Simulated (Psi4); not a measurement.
**SnH2O2 (SMILES [OH][Sn][OH]): HF/def2-TZVP (core potential, sweep point 3)**

Aim: the vertical ionisation energy of SnH2O2 at HF/def2-TZVP (core potential, sweep point 3), from 2 runs. 

The calculation is run with Psi4 1.11.

## 1. The molecule

SnH2O2: 5 atoms, total charge 0, spin state singlet. SMILES: `[OH][Sn][OH]`. The coordinates come from a PBE0-D4/def2-TZVP relaxation. This is one conformer, not always the lowest.

Bond lengths: O1–Sn2 1.987 Å, Sn2–O3 1.966 Å, O1–H4 0.960 Å, O3–H5 0.964 Å. Angles: O1–Sn2–O3 91.9°, Sn2–O1–H4 116.9°, Sn2–O3–H5 111.9°.

## 2. The energy at HF/def2-TZVP (core potential, sweep point 3)

File input.dat:

```
memory 1600 MB

molecule m {
  0 1
  O     -0.984300     0.177800    -0.613800
  Sn    -0.153700    -0.943900     0.800900
  O      1.561800     0.002900     0.636100
  H     -1.901200    -0.005600    -0.831400
  H      1.527200     0.695100    -0.033300
  units angstrom
  symmetry c1
}

set {
  basis def2-TZVP
  puream true
  scf_type pk
}

energy_value, wavefunction = energy('scf', return_wfn=True)
```

Started as:

```sh
$ psi4 input.dat output.dat -n 1
```

output.dat:

```text
[...]
    !!!  WARNING: ECP capability is in beta. Please check occupations closely.  !!!
[...]
  Running in c1 symmetry.
[...]
  Nuclear repulsion =  127.037901285481269
[...]
  Multiplicity = 1
[...]
  Nalpha       = 20
  Nbeta        = 20
[...]
    Number of basis functions: 124
[...]
 WARNING: Atomic UHF is not converging! Try casting from a smaller basis or call Rob at CCMST.
   -------------------------
[...]
   @RHF iter   1:  -364.08683106838436   -2.06335e+00   6.72201e-03 ADIIS/DIIS
[...]
   @RHF iter   9:  -364.36295616606418   -5.64375e-08   4.93825e-07 DIIS
[...]
    Orbital Energies [Eh]
    ---------------------
    Doubly Occupied:
       1A    -20.533005     2A    -20.526860     3A     -5.870100
       4A     -4.063836     5A     -4.056679     6A     -4.053055
       7A     -1.358976     8A     -1.348715     9A     -1.328849
      10A     -1.324362    11A     -1.317174    12A     -1.275302
      13A     -1.239157    14A     -0.677893    15A     -0.636239
      16A     -0.543078    17A     -0.491032    18A     -0.491019
      19A     -0.465477    20A     -0.367075
[...]
  @RHF Final Energy:  -364.36295616606418
   => Energetics <=
    Nuclear Repulsion Energy =            127.0379012854812686
    One-Electron Energy =                -838.8659132785562633
    Two-Electron Energy =                 347.4650558270108718
    Total Energy =                       -364.3629561660641798
[...]
 Multipole Moments:
 ------------------------------------------------------------------------------------
     Multipole            Electronic (a.u.)      Nuclear  (a.u.)        Total (a.u.)
 ------------------------------------------------------------------------------------
 L = 1.  Multiply by 2.5417464519 to convert [e a0] to [Debye]
 Dipole X            :         -7.2861278            6.3334203           -0.9527076
 Dipole Y            :        -19.1743422           18.6165279           -0.5578143
 Dipole Z            :         15.0323031          -14.9107793            0.1215238
 Magnitude           :                                                    1.1106649
[...]
```

It took 6.6 s on 1 thread of Intel Xeon at 2.60GHz (Ice Lake), shared host; peak memory 0.64 GiB.

## 3. The doublet cation

File input.in:

```
memory 1600 MB

molecule {
  1 2
  O     -0.984300     0.177800    -0.613800
  Sn    -0.153700    -0.943900     0.800900
  O      1.561800     0.002900     0.636100
  H     -1.901200    -0.005600    -0.831400
  H      1.527200     0.695100    -0.033300
  symmetry c1
}

set {
  reference uhf
  puream    true
  scf_type  pk
  maxiter   100
}

energy('hf/def2-TZVP')
```

Started as:

```sh
$ psi4 input.in input.out -n 1
```

input.out:

```text
[...]
    !!!  WARNING: ECP capability is in beta. Please check occupations closely.  !!!
[...]
  Running in c1 symmetry.
[...]
  Nuclear repulsion =  127.037901285481269
[...]
  Multiplicity = 2
[...]
  Nalpha       = 20
  Nbeta        = 19
[...]
    Number of basis functions: 124
[...]
 WARNING: Atomic UHF is not converging! Try casting from a smaller basis or call Rob at CCMST.
   -------------------------
[...]
   @UHF iter   1:  -363.77183707439792   -1.74836e+00   6.22289e-03 DIIS/ADIIS
[...]
   @UHF iter  19:  -364.03217399479195   -6.74066e-08   3.03396e-07 DIIS
[...]
   @S^2 Observed:                8.389838766E-01
[...]
    Orbital Energies [Eh]
    ---------------------
    Alpha Occupied:
       1A    -20.872116     2A    -20.750036     3A     -6.151175
       4A     -4.343525     5A     -4.339685     6A     -4.332094
       7A     -1.666269     8A     -1.619037     9A     -1.609203
      10A     -1.602921    11A     -1.598520    12A     -1.581636
      13A     -1.479594    14A     -0.975489    15A     -0.900534
      16A     -0.859399    17A     -0.806819    18A     -0.737041
      19A     -0.685803    20A     -0.653403
    Alpha Virtual:
      21A     -0.202538    22A     -0.138982    23A     -0.091074
      24A     -0.024671    25A      0.005525    26A      0.025193
[...]
  @UHF Final Energy:  -364.03217399479195
   => Energetics <=
    Nuclear Repulsion Energy =            127.0379012854812686
    One-Electron Energy =                -828.1497568283240298
    Two-Electron Energy =                 337.0796815480507576
    Total Energy =                       -364.0321739947919468
  UHF NO Occupations:
  HONO-2 :   18  A 1.9991706
  HONO-1 :   19  A 1.9572791
  HONO-0 :   20  A 1.0000000
  LUNO+0 :   21  A 0.0427209
  LUNO+1 :   22  A 0.0008294
[...]
 Multipole Moments:
 ------------------------------------------------------------------------------------
     Multipole            Electronic (a.u.)      Nuclear  (a.u.)        Total (a.u.)
 ------------------------------------------------------------------------------------
 L = 1.  Multiply by 2.5417464519 to convert [e a0] to [Debye]
 Dipole X            :         -7.8276487            6.3334203           -1.4942284
 Dipole Y            :        -19.0612147           18.6165279           -0.4446868
 Dipole Z            :         14.6946051          -14.9107793           -0.2161742
 Magnitude           :                                                    1.5739111
[...]
```

Run time: 9.6 s. Hardware: 1 thread of Intel Xeon at 2.60GHz (Ice Lake), shared host; peak memory 0.64 GiB.

## 4. What came out

At HF/def2-TZVP (core potential, sweep point 3):

| quantity | value |
| --- | --- |
| singlet SnH2O2: total energy | -364.36296 Eh |
| singlet SnH2O2: dipole moment | 2.82 D |
| singlet SnH2O2: HOMO energy | -9.99 eV |
| singlet SnH2O2: LUMO energy | 0.60 eV |
| singlet SnH2O2: HOMO–LUMO gap | 10.58 eV |
| doublet cation: total energy | -364.03217 Eh |
| doublet cation: HOMO energy (highest over α and β) | -17.61 eV |
| doublet cation: LUMO energy (lowest over α and β) | -7.73 eV |
| doublet cation: ⟨S²⟩ | 0.839 |
| vertical ionisation energy (to the doublet cation) | 9.001 eV |

What this shows: Removing an electron at fixed nuclei costs 9.00 eV (868 kJ/mol). The negative HOMO energy of the first species, 9.99 eV, lies 0.99 eV above that difference.
